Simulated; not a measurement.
# Zn4Ge: a trial structure relaxed, part 2 of 4

The task: take a trial cell of Zn4Ge to zero force and stress.

DFT PBE, scalar-relativistic, plane waves, PAW.

### Step 3. A loose first relaxation

Contents of input.yaml:

```yaml
crystal:
  lattice:
    - [3.50291147, 0.0, 0.0]
    - [-1.75145573, 3.03361032, 0.0]
    - [0.0, 0.0, 7.17978478]
  atoms:
    - { symbol: Zn, position: [0.33333333, 0.66666667, 0.5] }
    - { symbol: Zn, position: [0.66666667, 0.33333333, 0.5] }
    - { symbol: Zn, position: [0.33333333, 0.66666667, 0.0] }
    - { symbol: Zn, position: [0.66666667, 0.33333333, 0.0] }
    - { symbol: Ge, position: [0.0, 0.0, 0.0] }
basis:
  ecutwfc: 420
kpoints:
  mp_grid: { grid: [6, 6, 4] }
hamiltonian:
  xc: pbe
scf:
  occupations: { method: gaussian, width: 0.1 }
  lower_state_search: "off"
output:
  forces: true
  stress: true
  eigenvalues: true
relax:
  adjacent_minimum: "off"
  f_tol: 0.04
  max_steps: 70
  cell: { stress_tol: 0.4 }
```

On the command line:

```
$ dft run input.yaml --threads 1 --pin off --max-ram 2560MiB --backend cpu --events-out ev --progress --plain --runs-dir out
```

The program printed:

```text
Warning: RAYON_NUM_THREADS=1 ignored (pool sized by the plan → 1); use --threads N
Engine: dft, x86_64-unknown-linux-gnu
Pseudopotentials: kind: paw
Pseudopotential: Zn, paw, valence charge 12, recommended cutoff 420 eV (normal), Zn.paw
Pseudopotential: Ge, paw, valence charge 14, recommended cutoff 420 eV (normal), Ge.paw
Functional definition: PBE
  parameter kappa = 0.804
  parameter beta = 0.06672455060314922
  exchange = pbe_x(kappa = kappa, mu = beta*pi^2/3)
  correlation = pbe_c(beta = beta)
Crystal: 5 atoms, lattice volume = 76.296 Å³
Basis set: ecut = 420 eV, 1505 PW (Γ), exchange–correlation on 48×48×96 points (8 copies of the dense FFT grid, shifted against one another)
Bands: 38, of which v1, the nominal top of the filled ones, is band 31 counted from 1 (30 counted from 0)
Symmetry: 24 space group operations
Space group: P6/mmm (ITA 191), of the structure as read, at distance tolerance 4.2e-5 Å
k-points: 21 of 144
Non-local potential: Zn, projectors of the file, l = 0: 2, l = 1: 2, l = 2: 3, l = 3: 1
Non-local potential: Ge, projectors of the file, l = 0: 2, l = 1: 2, l = 2: 3, l = 3: 1
PAW form: soft (Blöchl's): semilocal exchange-correlation on the pseudo side does not see the compensation charge
PAW one-centre angular grid: Zn, 590 points (default); XC on 64 Gauss nodes
PAW one-centre angular grid: Ge, 590 points (default); XC on 64 Gauss nodes
Initial density: superposition of atomic densities (neutral atoms: chi_scale 0, normalization atom), corrected by the library's trained network
Initial wavefunctions: pseudopotential atomic-orbital guess
Functional: x = pbe(κ = 0.804, μ = 0.2195149727645171), c = pbe(β = 0.06672455060314922)
SCF iter   1: F=—  HF=-17556.671982 eV  |F-HF|=—  |Δ(HF+E_count)|=         —  Δρ=1.31e-2  dr2=4.49e-1  ethr=1.77e-3  ⟨swp⟩=7.2  Hψ=3735  notcnv=0  defer=2
preconditioner: auto → LDOS  [metal: Δε(μ)=0.027 eV  Ē_g=15.876 eV  σ=0.100 eV  W_gap=0.15  n_scr=24 (ndim 8)  ℏωp=33.5 eV  f_vac=0.020  D(μ)=1.95/eV (n_scr^D=10)  β→1.0]
SCF iter   2: F=—  HF=-17556.622227 eV  |F-HF|=—  |Δ(HF+E_count)|=   4.98e-2  Δρ=1.29e-2  dr2=7.99e-2  ethr=7.24e-4  ⟨swp⟩=2.7  Hψ=1604  notcnv=0  defer=38
SCF iter   3: F=—  HF=-17556.593468 eV  |F-HF|=—  |Δ(HF+E_count)|=   2.88e-2  Δρ=4.61e-3  dr2=1.32e-2  ethr=1.29e-4  ⟨swp⟩=2.1  Hψ=1595  notcnv=0  defer=33
SCF iter   4: F=—  HF=-17556.589007 eV  |F-HF|=—  |Δ(HF+E_count)|=   4.46e-3  Δρ=1.02e-3  dr2=1.04e-3  ethr=2.12e-5  ⟨swp⟩=2.0  Hψ=1375  notcnv=0  defer=33
SCF iter   5: F=—  HF=-17556.589326 eV  |F-HF|=—  |Δ(HF+E_count)|=   3.19e-4  Δρ=7.75e-4  dr2=2.85e-4  ethr=1.68e-6  ⟨swp⟩=2.0  Hψ=1431  notcnv=0  defer=34
SCF iter   6: F=—  HF=-17556.589232 eV  |F-HF|=—  |Δ(HF+E_count)|=   9.44e-5  Δρ=3.12e-4  dr2=3.25e-5  ethr=4.60e-7  ⟨swp⟩=2.0  Hψ=1404  notcnv=0  defer=34
SCF iter   7: F=—  HF=-17556.589440 eV  |F-HF|=—  |Δ(HF+E_count)|=   2.09e-4  Δρ=1.77e-4  dr2=1.25e-5  ethr=5.24e-8  ⟨swp⟩=2.0  Hψ=1411  notcnv=0  defer=34
SCF iter   8: F=—  HF=-17556.589442 eV  |F-HF|=—  |Δ(HF+E_count)|=   1.33e-6  Δρ=3.69e-5  dr2=1.07e-6  ethr=2.01e-8  ⟨swp⟩=2.0  Hψ=1410  notcnv=0  defer=34
SCF iter   9: F=-17556.589443 eV  HF=-17556.589443 eV  |F-HF|=6.00e-8  |Δ(HF+E_count)|=   7.68e-7  Δρ=1.09e-5  dr2=7.35e-8  ethr=1.61e-10  ⟨swp⟩=9.9  Hψ=4477  notcnv=0
SCF 1 converged in 9 iterations: F = -17556.589443 eV  dr2 = 7.35e-8
relax step   1: F+E_penalty+E_count = -17556.58944259 eV  Δ(F+E_penalty+E_count) = +0.000e0 eV  max|allowed force component| = 1.554e-16 eV/Å  Δτ_max = 0.0000 Å  P = +97.103 GPa  Ω = 76.296 Å³  (9 SCF iters, dr2 threshold 1.00e-7 eV, accepted)
Crystal: 5 atoms, lattice volume = 83.960 Å³
Basis set: ecut = 420 eV, 1645 PW (Γ), exchange–correlation on 48×48×96 points (8 copies of the dense FFT grid, shifted against one another)
Initial density: handed on by an earlier stage of this run
Initial wavefunctions: those handed on with the density
iter 1 solved again at ethr=1.75e-4 eV; its pass at ethr=3.10e-3 eV (dr2=1.08e-1 eV) is discarded
SCF iter   1: F=—  HF=-17561.964025 eV  |F-HF|=—  |Δ(HF+E_count)|=         —  Δρ=1.24e-2  dr2=1.10e-1  ethr=1.75e-4  ⟨swp⟩=1.1  Hψ=4563  notcnv=0
preconditioner: auto → LDOS  [metal: Δε(μ)=0.114 eV  Ē_g=15.083 eV  σ=0.100 eV  W_gap=0.45  n_scr=22 (ndim 8)  ℏωp=31.9 eV  f_vac=0.012  D(μ)=3.40/eV (n_scr^D=36)  β→1.0]
SCF iter   2: F=—  HF=-17561.948618 eV  |F-HF|=—  |Δ(HF+E_count)|=   1.54e-2  Δρ=1.20e-2  dr2=6.70e-2  ethr=1.75e-4  ⟨swp⟩=3.0  Hψ=1644  notcnv=0  defer=1
preconditioner: auto → Kerker (q_TF=auto, 2.594 Å⁻¹)  [metal: Δε(μ)=0.004 eV  Ē_g=14.898 eV  σ=0.100 eV  W_gap=0.02  n_scr=22 (ndim 8)  ℏωp=31.9 eV  f_vac=0.010  D(μ)=3.15/eV (n_scr^D=22)  β→0.5]
SCF iter   3: F=—  HF=-17561.926861 eV  |F-HF|=—  |Δ(HF+E_count)|=   2.18e-2  Δρ=2.76e-3  dr2=7.52e-3  ethr=1.08e-4  ⟨swp⟩=2.0  Hψ=1618  notcnv=0  defer=31
SCF iter   4: F=—  HF=-17561.925105 eV  |F-HF|=—  |Δ(HF+E_count)|=   1.76e-3  Δρ=9.33e-4  dr2=2.25e-3  ethr=1.21e-5  ⟨swp⟩=2.0  Hψ=1119  notcnv=0  defer=31
SCF iter   5: F=—  HF=-17561.924882 eV  |F-HF|=—  |Δ(HF+E_count)|=   2.23e-4  Δρ=6.93e-4  dr2=5.30e-4  ethr=3.63e-6  ⟨swp⟩=2.0  Hψ=1398  notcnv=0  defer=31
SCF iter   6: F=—  HF=-17561.924632 eV  |F-HF|=—  |Δ(HF+E_count)|=   2.51e-4  Δρ=2.91e-4  dr2=2.02e-4  ethr=8.55e-7  ⟨swp⟩=2.0  Hψ=1376  notcnv=0  defer=31
SCF iter   7: F=—  HF=-17561.924720 eV  |F-HF|=—  |Δ(HF+E_count)|=   8.80e-5  Δρ=2.24e-4  dr2=4.68e-5  ethr=3.26e-7  ⟨swp⟩=2.0  Hψ=1408  notcnv=0  defer=31
SCF iter   8: F=—  HF=-17561.924699 eV  |F-HF|=—  |Δ(HF+E_count)|=   2.05e-5  Δρ=6.26e-5  dr2=6.71e-6  ethr=7.55e-8  ⟨swp⟩=2.0  Hψ=1410  notcnv=0  defer=31
SCF iter   9: F=—  HF=-17561.924699 eV  |F-HF|=—  |Δ(HF+E_count)|=   3.69e-7  Δρ=2.79e-5  dr2=1.29e-6  ethr=1.08e-8  ⟨swp⟩=2.9  Hψ=1389  notcnv=0  defer=31
SCF iter  10: F=-17561.924699 eV  HF=-17561.924699 eV  |F-HF|=4.20e-8  |Δ(HF+E_count)|=   6.80e-8  Δρ=7.81e-6  dr2=1.14e-7  ethr=8.06e-10  ⟨swp⟩=9.8  Hψ=3864  notcnv=0
SCF 2 converged in 10 iterations: F = -17561.924699 eV  dr2 = 1.14e-7
relax step   2: F+E_penalty+E_count = -17561.92469866 eV  Δ(F+E_penalty+E_count) = -5.335e0 eV  max|allowed force component| = 3.701e-17 eV/Å  Δτ_max = 0.0000 Å  P = +56.434 GPa  Ω = 83.960 Å³  energy of the carried Pulay correction = -8.586e-3 eV  (10 SCF iters, dr2 threshold 5.00e-7 eV, accepted)
Crystal: 5 atoms, lattice volume = 91.925 Å³
Basis set: ecut = 420 eV, 1799 PW (Γ), exchange–correlation on 48×48×96 points (8 copies of the dense FFT grid, shifted against one another)
iter 1 solved again at ethr=1.78e-4 eV; its pass at ethr=3.10e-3 eV (dr2=1.10e-1 eV) is discarded
SCF iter   1: F=—  HF=-17565.192194 eV  |F-HF|=—  |Δ(HF+E_count)|=         —  Δρ=1.26e-2  dr2=1.12e-1  ethr=1.78e-4  ⟨swp⟩=1.3  Hψ=4805  notcnv=0
preconditioner: auto → LDOS  [metal: Δε(μ)=0.018 eV  Ē_g=14.390 eV  σ=0.100 eV  W_gap=0.10  n_scr=22 (ndim 8)  ℏωp=30.5 eV  f_vac=0.014  D(μ)=4.63/eV (n_scr^D=36)  β→1.0]
SCF iter   2: F=—  HF=-17565.172400 eV  |F-HF|=—  |Δ(HF+E_count)|=   1.98e-2  Δρ=9.95e-3  dr2=4.51e-2  ethr=1.78e-4  ⟨swp⟩=2.5  Hψ=1498  notcnv=0
SCF iter   3: F=—  HF=-17565.164341 eV  |F-HF|=—  |Δ(HF+E_count)|=   8.06e-3  Δρ=4.75e-3  dr2=1.35e-2  ethr=7.28e-5  ⟨swp⟩=2.0  Hψ=1613  notcnv=0  defer=29
SCF iter   4: F=—  HF=-17565.158567 eV  |F-HF|=—  |Δ(HF+E_count)|=   5.77e-3  Δρ=1.64e-3  dr2=1.88e-3  ethr=2.18e-5  ⟨swp⟩=2.0  Hψ=1036  notcnv=0  defer=29
SCF iter   5: F=—  HF=-17565.158253 eV  |F-HF|=—  |Δ(HF+E_count)|=   3.15e-4  Δρ=6.63e-4  dr2=3.22e-4  ethr=3.03e-6  ⟨swp⟩=2.0  Hψ=1305  notcnv=0  defer=29
SCF iter   6: F=—  HF=-17565.158144 eV  |F-HF|=—  |Δ(HF+E_count)|=   1.09e-4  Δρ=1.71e-4  dr2=3.81e-5  ethr=5.20e-7  ⟨swp⟩=2.0  Hψ=1260  notcnv=0  defer=29
SCF iter   7: F=—  HF=-17565.158172 eV  |F-HF|=—  |Δ(HF+E_count)|=   2.79e-5  Δρ=7.33e-5  dr2=5.75e-6  ethr=6.14e-8  ⟨swp⟩=2.3  Hψ=1198  notcnv=0  defer=29
SCF iter   8: F=—  HF=-17565.158174 eV  |F-HF|=—  |Δ(HF+E_count)|=   1.89e-6  Δρ=3.46e-5  dr2=7.36e-7  ethr=9.27e-9  ⟨swp⟩=2.0  Hψ=1404  notcnv=0  defer=29
SCF iter   9: F=-17565.158174 eV  HF=-17565.158174 eV  |F-HF|=7.37e-8  |Δ(HF+E_count)|=   7.58e-8  Δρ=1.52e-5  dr2=1.60e-7  ethr=8.06e-10  ⟨swp⟩=9.3  Hψ=4028  notcnv=0
SCF 3 converged in 9 iterations: F = -17565.158174 eV  dr2 = 1.60e-7
relax step   3: F+E_penalty+E_count = -17565.15817382 eV  Δ(F+E_penalty+E_count) = -3.233e0 eV  max|allowed force component| = 1.517e-16 eV/Å  Δτ_max = 0.0000 Å  P = +31.774 GPa  Ω = 91.925 Å³  energy of the carried Pulay correction = -1.668e-2 eV  (9 SCF iters, dr2 threshold 5.00e-7 eV, accepted)
[... from here on, the SCF cycles and remarks between the steps are left out ...]
relax step   4: F+E_penalty+E_count = -17567.08717933 eV  Δ(F+E_penalty+E_count) = -1.929e0 eV  max|allowed force component| = 2.979e-16 eV/Å  Δτ_max = 0.0000 Å  P = +16.259 GPa  Ω = 98.983 Å³  energy of the carried Pulay correction = -2.324e-2 eV  (8 SCF iters, dr2 threshold 5.00e-7 eV, accepted)
relax step   5: F+E_penalty+E_count = -17568.07319853 eV  Δ(F+E_penalty+E_count) = -9.860e-1 eV  max|allowed force component| = 2.933e-16 eV/Å  Δτ_max = 0.0000 Å  P = +4.988 GPa  Ω = 103.732 Å³  energy of the carried Pulay correction = -2.736e-2 eV  (8 SCF iters, dr2 threshold 5.00e-7 eV, accepted)
relax step   6: F+E_penalty+E_count = -17568.33605817 eV  Δ(F+E_penalty+E_count) = -2.629e-1 eV  max|allowed force component| = 1.069e-16 eV/Å  Δτ_max = 0.0000 Å  P = +0.497 GPa  Ω = 102.371 Å³  energy of the carried Pulay correction = -2.617e-2 eV  (7 SCF iters, dr2 threshold 5.00e-7 eV, accepted)
relax step   7: F+E_penalty+E_count = -17568.48936412 eV  Δ(F+E_penalty+E_count) = -1.533e-1 eV  max|allowed force component| = 1.943e-16 eV/Å  Δτ_max = 0.0000 Å  P = -0.396 GPa  Ω = 98.332 Å³  energy of the carried Pulay correction = -2.259e-2 eV  (7 SCF iters, dr2 threshold 5.00e-7 eV, accepted)
relax step   8: F+E_penalty+E_count = -17568.61712121 eV  Δ(F+E_penalty+E_count) = -1.278e-1 eV  max|allowed force component| = 7.078e-17 eV/Å  Δτ_max = 0.0000 Å  P = -0.503 GPa  Ω = 93.747 Å³  energy of the carried Pulay correction = -1.834e-2 eV  (6 SCF iters, dr2 threshold 5.00e-7 eV, accepted)
relax step   9: F+E_penalty+E_count = -17568.68543030 eV  Δ(F+E_penalty+E_count) = -6.831e-2 eV  max|allowed force component| = 5.644e-17 eV/Å  Δτ_max = 0.0000 Å  P = -0.541 GPa  Ω = 89.034 Å³  energy of the carried Pulay correction = -1.372e-2 eV  (6 SCF iters, dr2 threshold 5.00e-7 eV, accepted)
relax step  10: F+E_penalty+E_count = -17568.68704916 eV  Δ(F+E_penalty+E_count) = -1.619e-3 eV  max|allowed force component| = 8.327e-17 eV/Å  Δτ_max = 0.0000 Å  P = -0.242 GPa  Ω = 89.201 Å³  energy of the carried Pulay correction = -1.389e-2 eV  (5 SCF iters, dr2 threshold 5.00e-7 eV, accepted)
relax step  11: F+E_penalty+E_count = -17569.28186961 eV  Δ(F+E_penalty+E_count) = -5.948e-1 eV  max|allowed force component| = 5.320e-17 eV/Å  Δτ_max = 0.0000 Å  P = +7.638 GPa  Ω = 89.201 Å³  stress off target by 1.12e1 GPa  SCF on the basis re-selected at this cell (its energy is not comparable with the rows above)  (9 SCF iters)
relax step  12: F+E_penalty+E_count = -17569.54738664 eV  Δ(F+E_penalty+E_count) = -2.655e-1 eV  max|allowed force component| = 9.298e-17 eV/Å  Δτ_max = 0.0000 Å  P = +2.288 GPa  Ω = 94.702 Å³  energy of the carried Pulay correction = -3.453e-3 eV  (6 SCF iters, dr2 threshold 5.00e-7 eV, accepted)
relax step  13: F+E_penalty+E_count = -17569.58261607 eV  Δ(F+E_penalty+E_count) = -3.523e-2 eV  max|allowed force component| = 3.146e-17 eV/Å  Δτ_max = 0.0000 Å  P = +0.388 GPa  Ω = 97.289 Å³  energy of the carried Pulay correction = -5.526e-3 eV  (6 SCF iters, dr2 threshold 5.00e-7 eV, accepted)
relax step  14: F+E_penalty+E_count = -17569.58297867 eV  Δ(F+E_penalty+E_count) = -3.626e-4 eV  max|allowed force component| = 9.992e-17 eV/Å  Δτ_max = 0.0000 Å  P = -0.040 GPa  Ω = 98.089 Å³  energy of the carried Pulay correction = -6.227e-3 eV  (5 SCF iters, dr2 threshold 5.00e-7 eV, accepted)
Basis set: ecut = 420 eV, 1907 PW (Γ), exchange–correlation on 64×64×72 points (8 copies of the dense FFT grid, shifted against one another)
iter 1 solved again at ethr=3.94e-7 eV; its pass at ethr=3.10e-3 eV (dr2=2.44e-4 eV) is discarded
SCF iter   1: F=—  HF=-17569.568503 eV  |F-HF|=—  |Δ(HF+E_count)|=         —  Δρ=1.59e-3  dr2=7.70e-5  ethr=3.94e-7  ⟨swp⟩=2.2  Hψ=5203  notcnv=0
preconditioner: auto → LDOS  [metal: Δε(μ)=0.020 eV  Ē_g=12.836 eV  σ=0.100 eV  W_gap=0.11  n_scr=22 (ndim 8)  ℏωp=29.5 eV  f_vac=0.019  D(μ)=1.78/eV (n_scr^D=8)  β→1.0]
SCF iter   2: F=—  HF=-17569.586523 eV  |F-HF|=—  |Δ(HF+E_count)|=   1.80e-2  Δρ=1.82e-4  dr2=2.31e-5  ethr=1.24e-7  ⟨swp⟩=2.4  Hψ=1357  notcnv=0
SCF iter   3: F=—  HF=-17569.586515 eV  |F-HF|=—  |Δ(HF+E_count)|=   8.09e-6  Δρ=2.18e-4  dr2=2.76e-5  ethr=3.72e-8  ⟨swp⟩=2.0  Hψ=1344  notcnv=0
SCF iter   4: F=—  HF=-17569.586515 eV  |F-HF|=—  |Δ(HF+E_count)|=   2.19e-7  Δρ=7.34e-5  dr2=3.76e-6  ethr=3.72e-8  ⟨swp⟩=2.0  Hψ=1156  notcnv=0
SCF iter   5: F=—  HF=-17569.586514 eV  |F-HF|=—  |Δ(HF+E_count)|=   1.43e-6  Δρ=2.03e-5  dr2=3.03e-7  ethr=6.06e-9  ⟨swp⟩=2.0  Hψ=1295  notcnv=0
SCF iter   6: F=—  HF=-17569.586514 eV  |F-HF|=—  |Δ(HF+E_count)|=   1.04e-7  Δρ=6.48e-6  dr2=2.28e-8  ethr=4.88e-10  ⟨swp⟩=2.0  Hψ=1449  notcnv=0
SCF iter   7: F=-17569.586514 eV  HF=-17569.586514 eV  |F-HF|=4.91e-10  |Δ(HF+E_count)|=   2.71e-8  Δρ=1.14e-6  dr2=1.02e-9  ethr=5.16e-12  ⟨swp⟩=3.6  Hψ=3544  notcnv=0
SCF 15 converged in 7 iterations: F = -17569.586514 eV  dr2 = 1.02e-9
relax step  15: F+E_penalty+E_count = -17569.58651357 eV  Δ(F+E_penalty+E_count) = -3.535e-3 eV  max|allowed force component| = 1.117e-16 eV/Å  Δτ_max = 0.0000 Å  P = -0.112 GPa  Ω = 98.089 Å³  stress off target by 1.47e-1 GPa  SCF on the basis re-selected at this cell (its energy is not comparable with the rows above)  (7 SCF iters)
basis re-selected at this cell: Δ(F+E_penalty+E_count) = -3.535e-3 eV, ΔP = -0.071 GPa vs the last step (what re-selecting the basis moved, of the pressure what is left beyond the Pulay correction that the steps carried, after the strain that the cell walked since its last selection, with what the two solves' SCF thresholds leave and, on support functions, any second-order correction that the steps lacked; it is no measure of the basis error at this ecutwfc). The dense FFT grid was sized anew with the basis: this SCF ran on 32×32×36 points, the steps before it on 30×30×40, so part of this shift can come from that change (see relax.cell in the input reference). This SCF's stress stands 1.47e-1 GPa from its target on what of the cell is left free (relax.cell.stress_tol is 4.00e-1 GPa) and its largest allowed force component is 1.12e-16 eV/Å (relax.f_tol is 4.00e-2 eV/Å): within both
SCF converged after 7 iterations
Free energy (F): -17569.586514 eV
Harris-Foulkes:  -17569.586514 eV  (|F-HF|=4.91e-10)
Internal energy: -17569.577698 eV  (E = F + TS)
E sigma→0 (E₀):  -17569.582106 eV
Entropy (-TS):   -0.008815 eV (-1.763 meV/atom)
Fermi energy:    8.241009 eV
--- Per-component energies (eV) ---
  E_band       = -83.623917
  E_kinetic    = 631.211921
  E_local      = -9489.220376  (includes V_loc(G=0)·N_el)
  E_nonlocal   = 2859.986503
  E_hartree    = 4030.868040
  E_xc         = -623.383036
  E_vxc        = -270.576499  (∫ρ·V_xc dr)
  E_paw        = -9317.352563  (= ΣΔE_a)
  E_vpaw       = -1876.760114  (= ΣTr[D̂ρ^β])
  E_aug_tail   = -0.001225  (compensation charges beyond the density's cutoff)
  E_ewald      = -5661.686963
  E_smearing   = -0.008815  (= −TS)
  E_closure    = 0.000000  (closes the sum)
  Σ components = -17569.586514   (vs F -17569.586514, Δ=0.00e0)
--- Forces (eV/Å), atoms counted from 1 ---
  atom   1  Zn     0.00000000    -0.00000000    -0.00000000
  atom   2  Zn    -0.00000000     0.00000000     0.00000000
  atom   3  Zn     0.00000000    -0.00000000    -0.00000000
  atom   4  Zn    -0.00000000     0.00000000     0.00000000
  atom   5  Ge     0.00000000    -0.00000000     0.00000000
  max |Σ_I F_I| component: 4.63e-18 eV/Å
--- Stress (GPa, compression-positive) ---
       -0.094147      -0.000000      -0.000000
        0.000000      -0.094147      -0.000000
       -0.000000      -0.000000      -0.146674
  P = ⅓ Tr σ = -0.1117 GPa (-1.117 kbar)
--- Band table (eV; the first three rows and the last of 21) ---
  k-point 0: bands = ["-16.6372", "-16.6135", "-16.6135", "-16.5926", "-16.5926", "-2.5631", "0.1283", "0.3536", "0.3536", "0.3970", "0.3970", "0.4570", "0.4626", "0.4626", "0.7523", "0.7523", "0.9181", "1.1162", "1.1162", "1.2019", "1.2019", "1.2878", "1.2878", "1.4445", "1.4445", "1.5956", "3.7313", "4.8787", "7.5796", "7.7248", "7.7248", "8.5507", "8.5507", "8.8550", "11.8565", "12.5235", "12.6711", "12.6711"]
  k-point 1: bands = ["-16.6372", "-16.6135", "-16.6135", "-16.5926", "-16.5926", "-2.4607", "0.2639", "0.3546", "0.3546", "0.4312", "0.4312", "0.4645", "0.4645", "0.5762", "0.7701", "0.7701", "0.8926", "1.1121", "1.1121", "1.1529", "1.1529", "1.2885", "1.2885", "1.4210", "1.4210", "1.4723", "2.3802", "5.9816", "7.7907", "7.7907", "8.3471", "8.8684", "8.8684", "9.0758", "11.2463", "11.5741", "11.7576", "11.7576"]
  k-point 2: bands = ["-16.6371", "-16.6135", "-16.6135", "-16.5926", "-16.5926", "-2.3484", "0.3556", "0.3556", "0.4589", "0.4589", "0.4783", "0.4783", "0.5397", "0.7450", "0.7889", "0.7889", "0.8639", "1.0837", "1.0837", "1.1230", "1.1230", "1.2904", "1.2904", "1.2991", "1.3952", "1.3952", "1.4582", "6.3667", "7.8606", "7.8606", "9.3577", "9.3880", "9.3880", "9.5725", "10.1647", "10.8210", "10.8210", "12.3654"]
  k-point 20: bands = ["-16.6355", "-16.6139", "-16.6139", "-16.5926", "-16.5926", "-1.0797", "0.2891", "0.2891", "0.3556", "0.5875", "0.5875", "0.6281", "0.6741", "0.6741", "0.8213", "0.8611", "0.9931", "0.9931", "1.0162", "1.1186", "1.1186", "1.2595", "1.2989", "1.2989", "1.4501", "1.6743", "2.5169", "2.5169", "4.3415", "4.3415", "6.2607", "11.1355", "11.1355", "11.5068", "11.7956", "14.2818", "14.2818", "15.2847"]
--- Relaxed structure (13 steps of the walk, 13 accepted, 2 SCFs on fresh bases) ---
  F+E_penalty+E_count = -17569.58651357 eV   max|allowed force component| = 1.117e-16 eV/Å   (the final SCF, on the basis selected at the relaxed cell)
  cell:  # Å, volume = 98.0888 Å³
    - [4.596159173314739, -3.787697574533913e-9, 0.0]
    - [-2.298079583377127, 3.980390605821296, 0.0]
    - [0.0, 0.0, 5.36165512759357]
  atoms:
    - { symbol: Zn, position: [0.33333333333333337, 0.6666666666666666, 0.5] }
    - { symbol: Zn, position: [0.6666666666666667, 0.3333333333333333, 0.5] }
    - { symbol: Zn, position: [0.33333333333333337, 0.6666666666666666, 0.0] }
    - { symbol: Zn, position: [0.6666666666666667, 0.3333333333333333, 0.0] }
    - { symbol: Ge, position: [-2.7194337853961296e-34, -2.9693117761042207e-34, 0.0] }
```

Wall time 2.8 min (1 thread of Intel Xeon at 2.50GHz (Skylake/Cascade Lake), shared host); peak memory 0.42 GiB.

Step by step:

| step | energy from step 1 (eV/cell) | largest force component (eV/Å) | pressure (GPa) | volume (Å³) |
| --- | --- | --- | --- | --- |
| 1 | 0.0000 | 0.0000 | 97.10 | 76.30 |
| 2 | -5.3353 | 0.0000 | 56.43 | 83.96 |
| 3 | -8.5687 | 0.0000 | 31.77 | 91.92 |
| 4 | -10.4977 | 0.0000 | 16.26 | 98.98 |
| 5 | -11.4838 | 0.0000 | 4.99 | 103.73 |
| 6 | -11.7466 | 0.0000 | 0.50 | 102.37 |
| 7 | -11.8999 | 0.0000 | -0.40 | 98.33 |
| 8 | -12.0277 | 0.0000 | -0.50 | 93.75 |
| 9 | -12.0960 | 0.0000 | -0.54 | 89.03 |
| 10 | -12.0976 | 0.0000 | -0.24 | 89.20 |
| 11 | -12.6924 | 0.0000 | 7.64 | 89.20 |
| 12 | -12.9579 | 0.0000 | 2.29 | 94.70 |
| 13 | -12.9932 | 0.0000 | 0.39 | 97.29 |
| 14 | -12.9935 | 0.0000 | -0.04 | 98.09 |
| 15 | -12.9971 | 0.0000 | -0.11 | 98.09 |

Step 1 is the start. Steps 11, 15 each repeat the geometry before them on a plane-wave basis chosen anew, so the energy can jump there without any move.

|  | before | after | change |
| --- | --- | --- | --- |
| a (Å) | 3.503 | 4.596 | +31.2 % |
| b (Å) | 3.503 | 4.596 | +31.2 % |
| c (Å) | 7.180 | 5.362 | -25.3 % |
| volume (Å³/atom) | 15.26 | 19.62 | +28.6 % |
| shortest distance (Å) | 2.022 | 2.654 | +31.2 % |
| space group (0.01 Å) | P6/mmm | P6/mmm | same |

The run keeps the 24 symmetry operations of the start, so it could not have lowered the symmetry.

(Continued in part 3 of 4.)
